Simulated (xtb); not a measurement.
# C2H7NSeSi (SMILES C=C[SiH](N)[SeH]) at GFN2-xTB

What is the energy change on altering one bond length of C2H7NSeSi at GFN2-xTB? 

The results are computed with xtb 6.7.1.

17 further runs of the same task are left out: 17 set aside as unsound or not needed.

## (1) The structure to begin with

C2H7NSeSi has 12 atoms, charge 0, and is taken as a singlet. SMILES: `C=C[SiH](N)[SeH]`. Geometry: a GFN2-xTB relaxation, a rough one for these elements and not checked as a minimum. This is one conformer, not always the lowest.

Bond lengths: C1–C2 1.322 Å, C2–Si3 1.883 Å, Si3–N4 1.719 Å, Si3–Se5 2.306 Å, C1–H6 1.079 Å, C1–H7 1.080 Å, C2–H8 1.082 Å, Si3–H9 1.468 Å, N4–H10 1.006 Å, N4–H11 1.007 Å, Se5–H12 1.431 Å. Some angles: C1–C2–Si3 124.7°, C2–Si3–N4 106.9°, C2–Si3–Se5 111.2°, N4–Si3–Se5 105.8°, C1–C2–H8 118.9°, Si3–C2–H8 116.3°, C2–C1–H6 122.8°, C2–C1–H7 121.4°, C2–Si3–H9 112.1°, N4–Si3–H9 117.9°.

## (2) Energy and forces at GFN2-xTB

struc.xyz reads:

```xyz
12
C2H7NSeSi
C     -2.059040     0.217870     0.189380
C     -1.045140    -0.612040     0.011680
Si     0.738450    -0.243160     0.488290
N      1.715210    -0.666650    -0.861770
Se     1.064530     2.016620     0.814540
H     -3.073370    -0.031510    -0.081690
H     -1.915670     1.196870     0.621280
H     -1.235070    -1.585880    -0.420290
H      1.089690    -0.812360     1.794720
H      1.668930    -1.596990    -1.242150
H      2.652290    -0.302930    -0.927240
H      0.399200     2.420160    -0.386750
```

Run with:

```console
$ xtb struc.xyz --grad --gfn2 -u 0 -P 1 > out.txt 2> xtb.err
```

Standard output (excerpt; [...] marks lines left out):

```text
* xtb version 6.7.1
[...]
          :  # basis functions                  39          :
[...]
          :  # electrons                        30          :
[...]
          :  Hamiltonian                  GFN2-xTB          :
[...]
          :  net charge                          0          :
          :  unpaired electrons                  0          :
[...]
   *** convergence criteria satisfied after 13 iterations ***
[...]
         ::                     SUMMARY                     ::
         :::::::::::::::::::::::::::::::::::::::::::::::::::::
         :: total energy             -15.669710795166 Eh    ::
         :: gradient norm              0.000721831893 Eh/a0 ::
         :: HOMO-LUMO gap              3.457863560240 eV    ::
         ::.................................................::
         :: SCC energy               -15.864907148198 Eh    ::
         :: -> isotropic ES            0.032151179620 Eh    ::
         :: -> anisotropic ES          0.002699074240 Eh    ::
         :: -> anisotropic XC          0.006421360360 Eh    ::
         :: -> dispersion             -0.008471245464 Eh    ::
         :: repulsion energy           0.195196353032 Eh    ::
         :: add. restraining           0.000000000000 Eh    ::
         :: total charge               0.000000000000 e     ::
         :::::::::::::::::::::::::::::::::::::::::::::::::::::
[...]
        15        2.0000           -0.3686955             -10.0327 (HOMO)
        16                         -0.2416214              -6.5749 (LUMO)
[...]
     #   Z          covCN         q      C6AA      α(0)
     1   6 C        2.849    -0.069    29.716     8.934
     2   6 C        2.783    -0.123    31.114     9.137
     3  14 Si       3.502     0.524    99.871    19.333
     4   7 N        2.541    -0.381    29.892     8.120
     5  34 Se       1.796    -0.485   252.586    27.695
     6   1 H        0.926     0.040     2.454     2.449
     7   1 H        0.926     0.046     2.368     2.406
     8   1 H        0.925     0.027     2.634     2.538
     9   1 H        0.917    -0.062     4.411     3.285
    10   1 H        0.861     0.157     1.357     1.825
    11   1 H        0.861     0.171     1.268     1.764
    12   1 H        0.926     0.157     1.343     1.812
[...]
     #   Z sym  total        # sym  WBO       # sym  WBO       # sym  WBO
 ---------------------------------------------------------------------------
     1   6 C    3.991 --     2 C    2.001     6 H    0.973     7 H    0.972
     2   6 C    3.979 --     1 C    2.001     8 H    0.976     3 Si   0.878
     3  14 Si   3.841 --     4 N    1.191     2 C    0.878     9 H    0.853
                             5 Se   0.849
     4   7 N    3.238 --     3 Si   1.191    10 H    0.964    11 H    0.957
     5  34 Se   1.972 --    12 H    0.960     3 Si   0.849
     6   1 H    0.998 --     1 C    0.973
     7   1 H    0.998 --     1 C    0.972
     8   1 H    0.999 --     2 C    0.976
     9   1 H    0.996 --     3 Si   0.853
    10   1 H    0.976 --     4 N    0.964
    11   1 H    0.971 --     4 N    0.957
    12   1 H    0.975 --     5 Se   0.960
[...]
molecular dipole:
                 x           y           z       tot (Debye)
 q only:       -0.088      -1.228      -0.636
   full:       -0.104      -1.497      -0.663       4.171
molecular quadrupole (traceless):
[...]
          | TOTAL ENERGY              -15.669710795166 Eh   |
          | GRADIENT NORM               0.000721831893 Eh/α |
          | HOMO-LUMO GAP               3.457863560240 eV   |
           -------------------------------------------------
[...]
```

Standard error:

```text
normal termination of xtb
```

It took 0.046 s on 1 thread of Intel Xeon Platinum 8259CL at 2.50GHz (Skylake/Cascade Lake), shared host.

## (3) The distorted shape, same level

.CHRG reads:

```
0
```

.UHF reads:

```
0
```

start.xyz reads:

```xyz
12

C     -2.34015     0.10876     0.20902
C     -1.32625    -0.72115     0.03132
Si     0.45734    -0.35227     0.50793
N      1.43410    -0.77576    -0.84213
Se     0.78342     1.90751     0.83418
H     -3.35448    -0.14062    -0.06205
H     -2.19678     1.08776     0.64092
H     -1.51618    -1.69499    -0.40065
H      0.80858    -0.92147     1.81436
H      1.38782    -1.70610    -1.22251
H      2.65229    -0.30293    -0.92724
H      0.11809     2.31105    -0.36711
```

Run with:

```console
$ xtb start.xyz --grad > start.out 2> xtb.err
```

Standard output (excerpt; [...] marks lines left out):

```text
* xtb version 6.7.1
[...]
          :  # basis functions                  39          :
[...]
          :  # electrons                        30          :
[...]
          :  Hamiltonian                  GFN2-xTB          :
[...]
          :  net charge                          0          :
          :  unpaired electrons                  0          :
[...]
   *** convergence criteria satisfied after 14 iterations ***
[...]
         ::                     SUMMARY                     ::
         :::::::::::::::::::::::::::::::::::::::::::::::::::::
         :: total energy             -15.633347994350 Eh    ::
         :: gradient norm              0.120660105004 Eh/a0 ::
         :: HOMO-LUMO gap              3.364045154387 eV    ::
         ::.................................................::
         :: SCC energy               -15.810403906014 Eh    ::
         :: -> isotropic ES            0.030632592399 Eh    ::
         :: -> anisotropic ES          0.004379710316 Eh    ::
         :: -> anisotropic XC          0.006986507993 Eh    ::
         :: -> dispersion             -0.008501676314 Eh    ::
         :: repulsion energy           0.177055911664 Eh    ::
         :: add. restraining           0.000000000000 Eh    ::
         :: total charge               0.000000000000 e     ::
         :::::::::::::::::::::::::::::::::::::::::::::::::::::
[...]
        15        2.0000           -0.3672225              -9.9926 (HOMO)
        16                         -0.2435961              -6.6286 (LUMO)
[...]
molecular dipole:
                 x           y           z       tot (Debye)
 q only:       -0.028      -1.282      -0.700
   full:       -0.104      -1.513      -0.679       4.224
molecular quadrupole (traceless):
[...]
          | TOTAL ENERGY              -15.633347994350 Eh   |
          | GRADIENT NORM               0.120660105004 Eh/α |
          | HOMO-LUMO GAP               3.364045154387 eV   |
           -------------------------------------------------
[...]
```

Standard error:

```text
normal termination of xtb
```

It took 0.046 s on 1 thread of Intel Xeon Platinum 8259CL at 2.50GHz (Skylake/Cascade Lake), shared host.

## (4) Summary of results

At GFN2-xTB:

```
                                                          quantity          value
                                         first shape: total energy   -15.66971 Eh
                                        first shape: dipole moment         4.17 D
                                          first shape: HOMO energy      -10.03 eV
                                          first shape: LUMO energy       -6.57 eV
                                        first shape: HOMO–LUMO gap        3.46 eV
                                    first shape: dispersion energy  -22.24 kJ/mol
                             first shape: largest force on an atom     0.019 eV/Å
                       first shape: mean polarisability (D4 model)     89.3 bohr³
                                     distorted shape: total energy   -15.63335 Eh
                                    distorted shape: dipole moment         4.22 D
                                      distorted shape: HOMO energy       -9.99 eV
                                      distorted shape: LUMO energy       -6.63 eV
                                    distorted shape: HOMO–LUMO gap        3.36 eV
                                distorted shape: dispersion energy  -22.32 kJ/mol
                         distorted shape: largest force on an atom     4.640 eV/Å
                   distorted shape: mean polarisability (D4 model)     89.6 bohr³
energy change with the N4–H11 bond stretched from 1.007 to 1.310 Å       0.989 eV
```

With the N4–H11 bond stretched from 1.007 to 1.310 Å the energy rises by 0.99 eV (22.8 kcal/mol). Mulliken charges (first shape) run from -0.49 on Se5 to +0.52 on Si3. Mulliken charges (distorted shape) run from -0.50 on Se5 to +0.52 on Si3.
